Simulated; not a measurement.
# Sn: one candidate structure, part 2 of 4

Where does Sn go from the start given, omega type (P6/mmm, No. 191)?

DFT PBEsol, scalar-relativistic, plane waves, PAW. The steps go on from the part before.

## (3) A loose first relaxation

File input.yaml:

```yaml
crystal:
  lattice:
    - [6.1511416999, 0.0, 0.0]
    - [-3.07557085, 5.3270449744, 0.0]
    - [0.0, 0.0, 3.770917303]
  atoms:
    - { symbol: Sn, position: [0.0, 0.0, 0.0] }
    - { symbol: Sn, position: [0.3333333333, 0.6666666667, 0.5] }
    - { symbol: Sn, position: [0.6666666667, 0.3333333333, 0.5] }
basis:
  ecutwfc: 420
kpoints:
  mp_grid: { grid: [3, 3, 4] }
hamiltonian:
  xc: pbesol
scf:
  occupations: { method: gaussian, width: 0.1 }
  lower_state_search: "off"
output:
  forces: true
  stress: true
  eigenvalues: true
relax:
  adjacent_minimum: "off"
  f_tol: 0.04
  max_steps: 70
  cell: { stress_tol: 0.4 }
```

The program printed:

```text
Warning: RAYON_NUM_THREADS=1 ignored (pool sized by the plan → 1); use --threads N
Engine: dft, x86_64-unknown-linux-gnu
Pseudopotentials: kind: paw
Pseudopotential: Sn, paw, valence charge 14, recommended cutoff 420 eV (normal), Sn.paw
Functional definition: PBEsol
  exchange = pbesol_x
  correlation = pbesol_c
Crystal: 3 atoms, lattice volume = 123.563 Å³
Basis set: ecut = 420 eV, 2419 PW (Γ), exchange–correlation on 90×90×54 points (8 copies of the dense FFT grid, shifted against one another)
Bands: 26, of which v1, the nominal top of the filled ones, is band 21 counted from 1 (20 counted from 0)
Symmetry: 24 space group operations
Space group: P6/mmm (ITA 191), of the structure as read, at distance tolerance 5.0e-5 Å
k-points: 9 of 36
Non-local potential: Sn, projectors of the file, l = 0: 2, l = 1: 2, l = 2: 2, l = 3: 2
PAW form: soft (Blöchl's): semilocal exchange-correlation on the pseudo side does not see the compensation charge
PAW frozen core: Sn, regenerated for the run's functional, and the local potential with it (the file was generated under x = pbe(κ = 0.804, μ = 0.2195149727645171), c = pbe(β = 0.06672455060314922))
PAW one-centre angular grid: Sn, 590 points (default); XC on 64 Gauss nodes
Initial density: superposition of atomic densities (neutral atoms: chi_scale 0, normalization atom), corrected by the library's trained network
Initial wavefunctions: pseudopotential atomic-orbital guess
Functional: x = pbesol(κ = 0.804, μ = 0.12345679012345678), c = pbesol(β = 0.046)
SCF iter   1: F=—  HF=-17847.432151 eV  |F-HF|=—  |Δ(HF+E_count)|=         —  Δρ=2.91e-3  dr2=2.38e-2  ethr=1.77e-3  ⟨swp⟩=6.7  Hψ=1040  notcnv=0
preconditioner: auto → Resta (q_TF=auto, 2.279 Å⁻¹)  ε∞=2.4  [insulator: Δε(μ)=0.170 eV  Ē_g=18.424 eV  σ=0.100 eV  W_gap=0.57  n_scr=26 (ndim 8)  ℏωp=21.6 eV  f_vac=0.000  D(μ)=3.71/eV (n_scr^D=26)  ε∞_Penn≈2.4]
SCF iter   2: F=—  HF=-17847.424366 eV  |F-HF|=—  |Δ(HF+E_count)|=   7.78e-3  Δρ=1.55e-3  dr2=2.42e-3  ethr=5.68e-5  ⟨swp⟩=1.6  Hψ=320  notcnv=0
SCF iter   3: F=—  HF=-17847.423867 eV  |F-HF|=—  |Δ(HF+E_count)|=   4.99e-4  Δρ=3.81e-4  dr2=2.66e-4  ethr=5.77e-6  ⟨swp⟩=2.1  Hψ=382  notcnv=0
SCF iter   4: F=—  HF=-17847.423834 eV  |F-HF|=—  |Δ(HF+E_count)|=   3.33e-5  Δρ=1.22e-4  dr2=2.57e-5  ethr=6.34e-7  ⟨swp⟩=2.6  Hψ=387  notcnv=0
SCF iter   5: F=—  HF=-17847.423836 eV  |F-HF|=—  |Δ(HF+E_count)|=   1.61e-6  Δρ=1.84e-5  dr2=4.18e-7  ethr=6.11e-8  ⟨swp⟩=2.0  Hψ=281  notcnv=0
SCF iter   6: F=-17847.423836 eV  HF=-17847.423836 eV  |F-HF|=7.90e-9  |Δ(HF+E_count)|=   1.58e-7  Δρ=3.87e-6  dr2=1.33e-8  ethr=2.38e-10  ⟨swp⟩=7.9  Hψ=1137  notcnv=0
SCF 1 converged in 6 iterations: F = -17847.423836 eV  dr2 = 1.33e-8
relax step   1: F+E_penalty+E_count = -17847.42383565 eV  Δ(F+E_penalty+E_count) = +0.000e0 eV  max|allowed force component| = 3.701e-17 eV/Å  Δτ_max = 0.0000 Å  P = -8.624 GPa  Ω = 123.563 Å³  (6 SCF iters, dr2 threshold 1.00e-7 eV, accepted)
Crystal: 3 atoms, lattice volume = 106.699 Å³
Basis set: ecut = 420 eV, 2099 PW (Γ), exchange–correlation on 90×90×54 points (8 copies of the dense FFT grid, shifted against one another)
Initial density: handed on by an earlier stage of this run
Initial wavefunctions: those handed on with the density
iter 1 solved again at ethr=3.21e-6 eV; its pass at ethr=3.10e-3 eV (dr2=1.35e-3 eV) is discarded
SCF iter   1: F=—  HF=-17848.304117 eV  |F-HF|=—  |Δ(HF+E_count)|=         —  Δρ=1.04e-3  dr2=1.54e-3  ethr=3.21e-6  ⟨swp⟩=2.7  Hψ=1604  notcnv=0
preconditioner: auto → Resta (q_TF=auto, 2.336 Å⁻¹)  ε∞=2.5  [insulator: Δε(μ)=0.297 eV  Ē_g=18.727 eV  σ=0.100 eV  W_gap=0.58  n_scr=26 (ndim 8)  ℏωp=23.3 eV  f_vac=0.000  D(μ)=3.68/eV (n_scr^D=32)  ε∞_Penn≈2.5]
SCF iter   2: F=—  HF=-17848.303904 eV  |F-HF|=—  |Δ(HF+E_count)|=   2.13e-4  Δρ=5.77e-4  dr2=4.17e-4  ethr=3.21e-6  ⟨swp⟩=2.6  Hψ=427  notcnv=0
SCF iter   3: F=—  HF=-17848.303901 eV  |F-HF|=—  |Δ(HF+E_count)|=   3.67e-6  Δρ=1.21e-4  dr2=2.08e-5  ethr=9.92e-7  ⟨swp⟩=2.0  Hψ=268  notcnv=0
SCF iter   4: F=—  HF=-17848.303901 eV  |F-HF|=—  |Δ(HF+E_count)|=   7.48e-7  Δρ=2.45e-5  dr2=7.55e-7  ethr=4.96e-8  ⟨swp⟩=2.0  Hψ=423  notcnv=0
SCF iter   5: F=-17848.303901 eV  HF=-17848.303901 eV  |F-HF|=7.67e-8  |Δ(HF+E_count)|=   1.59e-7  Δρ=7.67e-6  dr2=1.09e-7  ethr=7.14e-10  ⟨swp⟩=6.8  Hψ=1035  notcnv=0
SCF 2 converged in 5 iterations: F = -17848.303901 eV  dr2 = 1.09e-7
relax step   2: F+E_penalty+E_count = -17848.30390139 eV  Δ(F+E_penalty+E_count) = -8.801e-1 eV  max|allowed force component| = 5.397e-17 eV/Å  Δτ_max = 0.0000 Å  P = -7.774 GPa  Ω = 106.699 Å³  energy of the carried Pulay correction = +1.768e-3 eV  (5 SCF iters, dr2 threshold 3.00e-7 eV, accepted)
Crystal: 3 atoms, lattice volume = 92.999 Å³
Basis set: ecut = 420 eV, 1823 PW (Γ), exchange–correlation on 90×90×54 points (8 copies of the dense FFT grid, shifted against one another)
iter 1 solved again at ethr=3.76e-6 eV; its pass at ethr=3.10e-3 eV (dr2=1.58e-3 eV) is discarded
SCF iter   1: F=—  HF=-17848.881773 eV  |F-HF|=—  |Δ(HF+E_count)|=         —  Δρ=1.34e-3  dr2=1.84e-3  ethr=3.76e-6  ⟨swp⟩=2.4  Hψ=1610  notcnv=0
preconditioner: auto → Resta (q_TF=auto, 2.390 Å⁻¹)  ε∞=2.7  [insulator: Δε(μ)=0.489 eV  Ē_g=19.070 eV  σ=0.100 eV  W_gap=0.59  n_scr=26 (ndim 8)  ℏωp=25.0 eV  f_vac=0.000  D(μ)=3.81/eV (n_scr^D=32)  ε∞_Penn≈2.7]
SCF iter   2: F=—  HF=-17848.881572 eV  |F-HF|=—  |Δ(HF+E_count)|=   2.01e-4  Δρ=7.63e-4  dr2=5.52e-4  ethr=3.76e-6  ⟨swp⟩=2.2  Hψ=429  notcnv=0
SCF iter   3: F=—  HF=-17848.881575 eV  |F-HF|=—  |Δ(HF+E_count)|=   2.42e-6  Δρ=1.32e-4  dr2=1.93e-5  ethr=1.31e-6  ⟨swp⟩=2.0  Hψ=275  notcnv=0
SCF iter   4: F=—  HF=-17848.881579 eV  |F-HF|=—  |Δ(HF+E_count)|=   3.81e-6  Δρ=2.83e-5  dr2=8.06e-7  ethr=4.61e-8  ⟨swp⟩=2.0  Hψ=377  notcnv=0
SCF iter   5: F=-17848.881579 eV  HF=-17848.881579 eV  |F-HF|=1.32e-7  |Δ(HF+E_count)|=   1.64e-7  Δρ=8.74e-6  dr2=1.41e-7  ethr=7.14e-10  ⟨swp⟩=6.9  Hψ=1088  notcnv=0
SCF 3 converged in 5 iterations: F = -17848.881579 eV  dr2 = 1.41e-7
relax step   3: F+E_penalty+E_count = -17848.88157858 eV  Δ(F+E_penalty+E_count) = -5.777e-1 eV  max|allowed force component| = 6.939e-18 eV/Å  Δτ_max = 0.0000 Å  P = -5.118 GPa  Ω = 92.999 Å³  energy of the carried Pulay correction = +3.589e-3 eV  (5 SCF iters, dr2 threshold 3.00e-7 eV, accepted)
Crystal: 3 atoms, lattice volume = 80.115 Å³
Basis set: ecut = 420 eV, 1553 PW (Γ), exchange–correlation on 90×90×54 points (8 copies of the dense FFT grid, shifted against one another)
iter 1 solved again at ethr=9.95e-6 eV; its pass at ethr=3.10e-3 eV (dr2=4.18e-3 eV) is discarded
SCF iter   1: F=—  HF=-17849.087563 eV  |F-HF|=—  |Δ(HF+E_count)|=         —  Δρ=2.04e-3  dr2=4.29e-3  ethr=9.95e-6  ⟨swp⟩=2.0  Hψ=1641  notcnv=0
preconditioner: auto → Resta (q_TF=auto, 2.450 Å⁻¹)  ε∞=2.9  [insulator: Δε(μ)=0.500 eV  Ē_g=19.516 eV  σ=0.100 eV  W_gap=0.68  n_scr=26 (ndim 8)  ℏωp=26.9 eV  f_vac=0.000  D(μ)=4.66/eV (n_scr^D=44)  ε∞_Penn≈2.9]
SCF iter   2: F=—  HF=-17849.086881 eV  |F-HF|=—  |Δ(HF+E_count)|=   6.81e-4  Δρ=1.11e-3  dr2=7.34e-4  ethr=9.95e-6  ⟨swp⟩=2.8  Hψ=405  notcnv=0
SCF iter   3: F=—  HF=-17849.086925 eV  |F-HF|=—  |Δ(HF+E_count)|=   4.37e-5  Δρ=3.81e-4  dr2=9.63e-5  ethr=1.75e-6  ⟨swp⟩=2.0  Hψ=427  notcnv=0
SCF iter   4: F=—  HF=-17849.086930 eV  |F-HF|=—  |Δ(HF+E_count)|=   4.76e-6  Δρ=5.26e-5  dr2=2.42e-6  ethr=2.29e-7  ⟨swp⟩=2.6  Hψ=356  notcnv=0
SCF iter   5: F=-17849.086930 eV  HF=-17849.086930 eV  |F-HF|=1.12e-8  |Δ(HF+E_count)|=   5.33e-8  Δρ=1.67e-5  dr2=2.17e-7  ethr=7.14e-10  ⟨swp⟩=7.0  Hψ=1160  notcnv=0
SCF 4 converged in 5 iterations: F = -17849.086930 eV  dr2 = 2.17e-7
relax step   4: F+E_penalty+E_count = -17849.08692978 eV  Δ(F+E_penalty+E_count) = -2.054e-1 eV  max|allowed force component| = 9.252e-18 eV/Å  Δτ_max = 0.0000 Å  P = +1.149 GPa  Ω = 80.115 Å³  energy of the carried Pulay correction = +5.763e-3 eV  (5 SCF iters, dr2 threshold 3.00e-7 eV, accepted)
Crystal: 3 atoms, lattice volume = 81.621 Å³
Basis set: ecut = 420 eV, 1601 PW (Γ), exchange–correlation on 90×90×54 points (8 copies of the dense FFT grid, shifted against one another)
iter 1 solved again at ethr=2.13e-6 eV; its pass at ethr=3.10e-3 eV (dr2=8.96e-4 eV) is discarded
SCF iter   1: F=—  HF=-17849.098892 eV  |F-HF|=—  |Δ(HF+E_count)|=         —  Δρ=7.14e-4  dr2=8.91e-4  ethr=2.13e-6  ⟨swp⟩=1.7  Hψ=1504  notcnv=0
preconditioner: auto → Resta (q_TF=auto, 2.442 Å⁻¹)  ε∞=2.9  [insulator: Δε(μ)=0.489 eV  Ē_g=19.501 eV  σ=0.100 eV  W_gap=0.60  n_scr=26 (ndim 8)  ℏωp=26.6 eV  f_vac=0.000  D(μ)=4.04/eV (n_scr^D=32)  ε∞_Penn≈2.9]
SCF iter   2: F=—  HF=-17849.098676 eV  |F-HF|=—  |Δ(HF+E_count)|=   2.16e-4  Δρ=3.24e-4  dr2=1.28e-4  ethr=2.12e-6  ⟨swp⟩=1.4  Hψ=238  notcnv=0
SCF iter   3: F=—  HF=-17849.098641 eV  |F-HF|=—  |Δ(HF+E_count)|=   3.56e-5  Δρ=8.69e-5  dr2=8.41e-6  ethr=3.05e-7  ⟨swp⟩=2.1  Hψ=294  notcnv=0
SCF iter   4: F=-17849.098639 eV  HF=-17849.098639 eV  |F-HF|=7.14e-8  |Δ(HF+E_count)|=   2.01e-6  Δρ=1.49e-5  dr2=1.95e-7  ethr=7.14e-10  ⟨swp⟩=5.3  Hψ=1253  notcnv=0
SCF 5 converged in 4 iterations: F = -17849.098639 eV  dr2 = 1.95e-7
relax step   5: F+E_penalty+E_count = -17849.09863853 eV  Δ(F+E_penalty+E_count) = -1.171e-2 eV  max|allowed force component| = 4.780e-17 eV/Å  Δτ_max = 0.0000 Å  P = +0.118 GPa  Ω = 81.621 Å³  energy of the carried Pulay correction = +5.480e-3 eV  (4 SCF iters, dr2 threshold 3.00e-7 eV, accepted)
Crystal: 3 atoms, lattice volume = 83.695 Å³
Basis set: ecut = 420 eV, 1631 PW (Γ), exchange–correlation on 90×90×54 points (8 copies of the dense FFT grid, shifted against one another)
iter 1 solved again at ethr=6.77e-6 eV; its pass at ethr=3.10e-3 eV (dr2=2.84e-3 eV) is discarded
SCF iter   1: F=—  HF=-17849.123923 eV  |F-HF|=—  |Δ(HF+E_count)|=         —  Δρ=1.70e-3  dr2=3.38e-3  ethr=6.77e-6  ⟨swp⟩=2.0  Hψ=1557  notcnv=0
preconditioner: auto → Resta (q_TF=auto, 2.432 Å⁻¹)  ε∞=2.8  [insulator: Δε(μ)=0.304 eV  Ē_g=19.457 eV  σ=0.100 eV  W_gap=0.58  n_scr=26 (ndim 8)  ℏωp=26.3 eV  f_vac=0.000  D(μ)=3.68/eV (n_scr^D=32)  ε∞_Penn≈2.8]
SCF iter   2: F=—  HF=-17849.123156 eV  |F-HF|=—  |Δ(HF+E_count)|=   7.67e-4  Δρ=9.83e-4  dr2=1.14e-3  ethr=6.77e-6  ⟨swp⟩=1.0  Hψ=234  notcnv=0
SCF iter   3: F=—  HF=-17849.122781 eV  |F-HF|=—  |Δ(HF+E_count)|=   3.75e-4  Δρ=4.76e-5  dr2=1.37e-6  ethr=2.71e-6  ⟨swp⟩=2.0  Hψ=288  notcnv=0
SCF iter   4: F=—  HF=-17849.122777 eV  |F-HF|=—  |Δ(HF+E_count)|=   3.73e-6  Δρ=2.07e-5  dr2=2.88e-7  ethr=7.14e-10  ⟨swp⟩=8.6  Hψ=1244  notcnv=0
SCF iter   5: F=-17849.122777 eV  HF=-17849.122777 eV  |F-HF|=7.51e-9  |Δ(HF+E_count)|=   2.66e-8  Δρ=3.56e-6  dr2=1.35e-8  ethr=6.86e-10  ⟨swp⟩=3.0  Hψ=929  notcnv=0
SCF 6 converged in 5 iterations: F = -17849.122777 eV  dr2 = 1.35e-8
relax step   6: F+E_penalty+E_count = -17849.12277687 eV  Δ(F+E_penalty+E_count) = -2.414e-2 eV  max|allowed force component| = 2.853e-17 eV/Å  Δτ_max = 0.0000 Å  P = -1.249 GPa  Ω = 83.695 Å³  energy of the carried Pulay correction = +5.108e-3 eV  (5 SCF iters, dr2 threshold 3.00e-7 eV, accepted)
Crystal: 3 atoms, lattice volume = 82.321 Å³
Basis set: ecut = 420 eV, 1607 PW (Γ), exchange–correlation on 90×90×54 points (8 copies of the dense FFT grid, shifted against one another)
iter 1 solved again at ethr=1.25e-7 eV; its pass at ethr=3.10e-3 eV (dr2=5.25e-5 eV) is discarded
SCF iter   1: F=—  HF=-17849.130144 eV  |F-HF|=—  |Δ(HF+E_count)|=         —  Δρ=2.24e-4  dr2=3.90e-5  ethr=1.25e-7  ⟨swp⟩=3.1  Hψ=1574  notcnv=0
preconditioner: auto → Resta (q_TF=auto, 2.439 Å⁻¹)  ε∞=2.9  [insulator: Δε(μ)=0.349 eV  Ē_g=19.498 eV  σ=0.100 eV  W_gap=0.58  n_scr=26 (ndim 8)  ℏωp=26.5 eV  f_vac=0.000  D(μ)=3.68/eV (n_scr^D=32)  ε∞_Penn≈2.9]
SCF iter   2: F=—  HF=-17849.130141 eV  |F-HF|=—  |Δ(HF+E_count)|=   3.30e-6  Δρ=1.25e-4  dr2=1.10e-5  ethr=9.30e-8  ⟨swp⟩=2.0  Hψ=401  notcnv=0
SCF iter   3: F=—  HF=-17849.130141 eV  |F-HF|=—  |Δ(HF+E_count)|=   4.10e-7  Δρ=2.00e-5  dr2=3.12e-7  ethr=2.62e-8  ⟨swp⟩=2.2  Hψ=294  notcnv=0
SCF iter   4: F=-17849.130141 eV  HF=-17849.130141 eV  |F-HF|=4.00e-9  |Δ(HF+E_count)|=   4.56e-8  Δρ=3.77e-6  dr2=1.26e-8  ethr=7.14e-10  ⟨swp⟩=5.8  Hψ=1040  notcnv=0
SCF 7 converged in 4 iterations: F = -17849.130141 eV  dr2 = 1.26e-8
relax step   7: F+E_penalty+E_count = -17849.13014132 eV  Δ(F+E_penalty+E_count) = -7.364e-3 eV  max|allowed force component| = 2.120e-17 eV/Å  Δτ_max = 0.0000 Å  P = -0.413 GPa  Ω = 82.321 Å³  energy of the carried Pulay correction = +5.355e-3 eV  (4 SCF iters, dr2 threshold 3.00e-7 eV, accepted)
Crystal: 3 atoms, lattice volume = 81.641 Å³
iter 1 solved again at ethr=1.93e-7 eV; its pass at ethr=3.10e-3 eV (dr2=8.09e-5 eV) is discarded
SCF iter   1: F=—  HF=-17849.131076 eV  |F-HF|=—  |Δ(HF+E_count)|=         —  Δρ=2.24e-4  dr2=4.89e-5  ethr=1.93e-7  ⟨swp⟩=3.0  Hψ=1485  notcnv=0
preconditioner: auto → Resta (q_TF=auto, 2.442 Å⁻¹)  ε∞=2.9  [insulator: Δε(μ)=0.340 eV  Ē_g=19.530 eV  σ=0.100 eV  W_gap=0.58  n_scr=26 (ndim 8)  ℏωp=26.6 eV  f_vac=0.000  D(μ)=3.69/eV (n_scr^D=32)  ε∞_Penn≈2.9]
SCF iter   2: F=—  HF=-17849.131068 eV  |F-HF|=—  |Δ(HF+E_count)|=   8.29e-6  Δρ=1.29e-4  dr2=1.51e-5  ethr=1.16e-7  ⟨swp⟩=1.0  Hψ=234  notcnv=0
SCF iter   3: F=-17849.131065 eV  HF=-17849.131065 eV  |F-HF|=1.45e-7  |Δ(HF+E_count)|=   2.90e-6  Δρ=1.76e-5  dr2=2.28e-7  ethr=7.14e-10  ⟨swp⟩=5.0  Hψ=1138  notcnv=0
SCF 8 converged in 3 iterations: F = -17849.131065 eV  dr2 = 2.28e-7
relax step   8: F+E_penalty+E_count = -17849.13106503 eV  Δ(F+E_penalty+E_count) = -9.237e-4 eV  max|allowed force component| = 1.330e-17 eV/Å  Δτ_max = 0.0000 Å  P = +0.050 GPa  Ω = 81.641 Å³  energy of the carried Pulay correction = +5.480e-3 eV  (3 SCF iters, dr2 threshold 3.00e-7 eV, accepted)
Basis set: ecut = 420 eV, 1601 PW (Γ), exchange–correlation on 80×80×48 points (8 copies of the dense FFT grid, shifted against one another)
Initial wavefunctions: pseudopotential atomic-orbital guess (no wavefunctions were taken with the density)
iter 1 solved again at ethr=4.66e-7 eV; its pass at ethr=3.10e-3 eV (dr2=1.96e-4 eV) is discarded
SCF iter   1: F=—  HF=-17849.128533 eV  |F-HF|=—  |Δ(HF+E_count)|=         —  Δρ=1.64e-4  dr2=2.96e-6  ethr=4.66e-7  ⟨swp⟩=2.9  Hψ=1595  notcnv=0
preconditioner: auto → Resta (q_TF=auto, 2.442 Å⁻¹)  ε∞=2.9  [insulator: Δε(μ)=0.340 eV  Ē_g=19.533 eV  σ=0.100 eV  W_gap=0.58  n_scr=26 (ndim 8)  ℏωp=26.6 eV  f_vac=0.000  D(μ)=3.69/eV (n_scr^D=32)  ε∞_Penn≈2.9]
SCF iter   2: F=—  HF=-17849.128539 eV  |F-HF|=—  |Δ(HF+E_count)|=   6.83e-6  Δρ=8.33e-5  dr2=8.03e-7  ethr=7.04e-9  ⟨swp⟩=2.4  Hψ=447  notcnv=0
SCF iter   3: F=—  HF=-17849.128541 eV  |F-HF|=—  |Δ(HF+E_count)|=   1.97e-6  Δρ=1.27e-5  dr2=2.75e-8  ethr=1.91e-9  ⟨swp⟩=3.0  Hψ=428  notcnv=0
SCF iter   4: F=-17849.128541 eV  HF=-17849.128541 eV  |F-HF|=3.78e-10  |Δ(HF+E_count)|=   4.52e-8  Δρ=1.14e-6  dr2=8.07e-10  ethr=4.57e-12  ⟨swp⟩=3.9  Hψ=1022  notcnv=0
SCF 9 converged in 4 iterations: F = -17849.128541 eV  dr2 = 8.07e-10
relax step   9: F+E_penalty+E_count = -17849.12854145 eV  Δ(F+E_penalty+E_count) = +2.524e-3 eV  max|allowed force component| = 1.465e-17 eV/Å  Δτ_max = 0.0000 Å  P = +0.027 GPa  Ω = 81.641 Å³  stress off target by 8.58e-2 GPa  SCF on the basis re-selected at this cell (its energy is not comparable with the rows above)  (4 SCF iters)
basis re-selected at this cell: Δ(F+E_penalty+E_count) = +2.524e-3 eV, ΔP = -0.023 GPa vs the last step (what re-selecting the basis moved, of the pressure what is left beyond the Pulay correction that the steps carried, after the strain that the cell walked since its last selection, with what the two solves' SCF thresholds leave and, on support functions, any second-order correction that the steps lacked; it is no measure of the basis error at this ecutwfc). The dense FFT grid was sized anew with the basis: this SCF ran on 40×40×24 points, the steps before it on 45×45×27, so part of this shift can come from that change (see relax.cell in the input reference). This SCF's stress stands 8.58e-2 GPa from its target on what of the cell is left free (relax.cell.stress_tol is 4.00e-1 GPa) and its largest allowed force component is 1.46e-17 eV/Å (relax.f_tol is 4.00e-2 eV/Å): within both
SCF converged after 4 iterations
Free energy (F): -17849.128541 eV
Harris-Foulkes:  -17849.128541 eV  (|F-HF|=3.78e-10)
Internal energy: -17849.110111 eV  (E = F + TS)
E sigma→0 (E₀):  -17849.119326 eV
Entropy (-TS):   -0.018430 eV (-6.143 meV/atom)
Fermi energy:    10.802713 eV
--- Per-component energies (eV) ---
  E_band       = -246.798162
  E_kinetic    = 560.086325
  E_local      = -2496.698662  (includes V_loc(G=0)·N_el)
  E_nonlocal   = -92.771511
  E_hartree    = 1565.089070
  E_xc         = -1139.599781
  E_vxc        = -292.581472  (∫ρ·V_xc dr)
  E_paw        = -12189.639898  (= ΣΔE_a)
  E_vpaw       = -1055.010822  (= ΣTr[D̂ρ^β])
  E_aug_tail   = -0.000001  (compensation charges beyond the density's cutoff)
  E_ewald      = -4056.430172
  E_core_change = 0.854519  (= ΣΔE_core)
  E_smearing   = -0.018430  (= −TS)
  E_closure    = 0.000000  (closes the sum)
  Σ components = -17849.128541   (vs F -17849.128541, Δ=0.00e0)
--- Forces (eV/Å), atoms counted from 1 ---
  atom   1  Sn     0.00000000     0.00000000     0.00000000
  atom   2  Sn     0.00000000     0.00000000     0.00000000
  atom   3  Sn     0.00000000    -0.00000000    -0.00000000
  max |Σ_I F_I| component: 1.16e-18 eV/Å
--- Stress (GPa, compression-positive) ---
       -0.002463       0.000000       0.000000
        0.000000      -0.002463       0.000000
        0.000000       0.000000       0.085754
  P = ⅓ Tr σ = 0.0269 GPa (0.269 kbar)
--- Band table (eV; the first three rows and the last of 9) ---
  k-point 0: bands = ["-11.0083", "-10.8488", "-10.8488", "-10.8062", "-10.7784", "-10.7784", "-10.7194", "-10.6218", "-10.6218", "-10.5507", "-10.5507", "-10.5503", "-10.5503", "-10.5008", "-10.5008", "-0.4327", "4.5372", "4.7993", "7.9481", "7.9481", "7.9816", "7.9816", "15.2712", "17.8587", "17.8587", "18.7796"]
  k-point 1: bands = ["-10.8514", "-10.8507", "-10.8507", "-10.8408", "-10.8408", "-10.6568", "-10.6186", "-10.6186", "-10.5990", "-10.5990", "-10.5574", "-10.5573", "-10.5573", "-10.5322", "-10.5322", "0.5965", "5.3468", "5.7757", "8.8903", "8.8903", "9.0519", "9.0519", "9.7287", "14.3926", "14.5261", "16.5908"]
  k-point 2: bands = ["-10.8996", "-10.8996", "-10.8576", "-10.8576", "-10.6924", "-10.6467", "-10.6467", "-10.6101", "-10.6101", "-10.6067", "-10.6067", "-10.5233", "-10.5233", "-10.5065", "-10.3927", "3.2500", "4.1843", "8.2656", "9.0149", "9.2426", "9.7690", "10.4772", "10.4772", "11.6094", "11.6094", "12.7149"]
  k-point 8: bands = ["-10.8916", "-10.8916", "-10.8376", "-10.8376", "-10.7291", "-10.6706", "-10.6435", "-10.6356", "-10.6356", "-10.5976", "-10.5951", "-10.5951", "-10.4734", "-10.4224", "-10.4224", "5.1218", "5.1218", "5.3572", "6.6064", "7.2675", "7.2675", "11.9615", "13.1645", "13.1645", "13.2452", "13.2452"]
--- Relaxed structure (8 steps of the walk, 8 accepted, 1 SCFs on fresh bases) ---
  F+E_penalty+E_count = -17849.12854145 eV   max|allowed force component| = 1.465e-17 eV/Å   (the final SCF, on the basis selected at the relaxed cell)
  cell:  # Å, volume = 81.6406 Å³
    - [5.520916147486397, 2.590996055223069e-11, 0.0]
    - [-2.760458073765637, 4.781253635873979, 0.0]
    - [0.0, 0.0, 3.0928089541836434]
  atoms:
    - { symbol: Sn, position: [2.865057633875678e-35, 4.4690131487897854e-35, 0.0] }
    - { symbol: Sn, position: [0.3333333333333334, 0.6666666666666667, 0.5000000000000001] }
    - { symbol: Sn, position: [0.6666666666666666, 0.33333333333333337, 0.5000000000000001] }
```

Wall time 12 s (1 thread of an x86-64 CPU, shared host); peak memory 0.42 GiB.

The steps of the relaxation:

| step | energy from step 1 (eV/cell) | largest force component (eV/Å) | pressure (GPa) | volume (Å³) |
| --- | --- | --- | --- | --- |
| 1 | 0.0000 | 0.0000 | -8.62 | 123.56 |
| 2 | -0.8801 | 0.0000 | -7.77 | 106.70 |
| 3 | -1.4577 | 0.0000 | -5.12 | 93.00 |
| 4 | -1.6631 | 0.0000 | 1.15 | 80.12 |
| 5 | -1.6748 | 0.0000 | 0.12 | 81.62 |
| 6 | -1.6989 | 0.0000 | -1.25 | 83.70 |
| 7 | -1.7063 | 0.0000 | -0.41 | 82.32 |
| 8 | -1.7072 | 0.0000 | 0.05 | 81.64 |
| 9 | -1.7047 | 0.0000 | 0.03 | 81.64 |

Step 1 is the start. Step 9 repeats the geometry before it on a plane-wave basis chosen anew for that cell, so its energy need not be comparable with the rows above.

|  | before | after | change |
| --- | --- | --- | --- |
| a (Å) | 6.151 | 5.521 | -10.2 % |
| b (Å) | 6.151 | 5.521 | -10.2 % |
| c (Å) | 3.771 | 3.093 | -18.0 % |
| volume (Å³/atom) | 41.19 | 27.21 | -33.9 % |
| shortest distance (Å) | 3.551 | 3.093 | -12.9 % |
| space group (0.01 Å) | P6/mmm | P6/mmm | same |

Forces and stress were held to the start's 24 operations: a distortion of lower symmetry was not tested.

(Continued in part 3 of 4.)
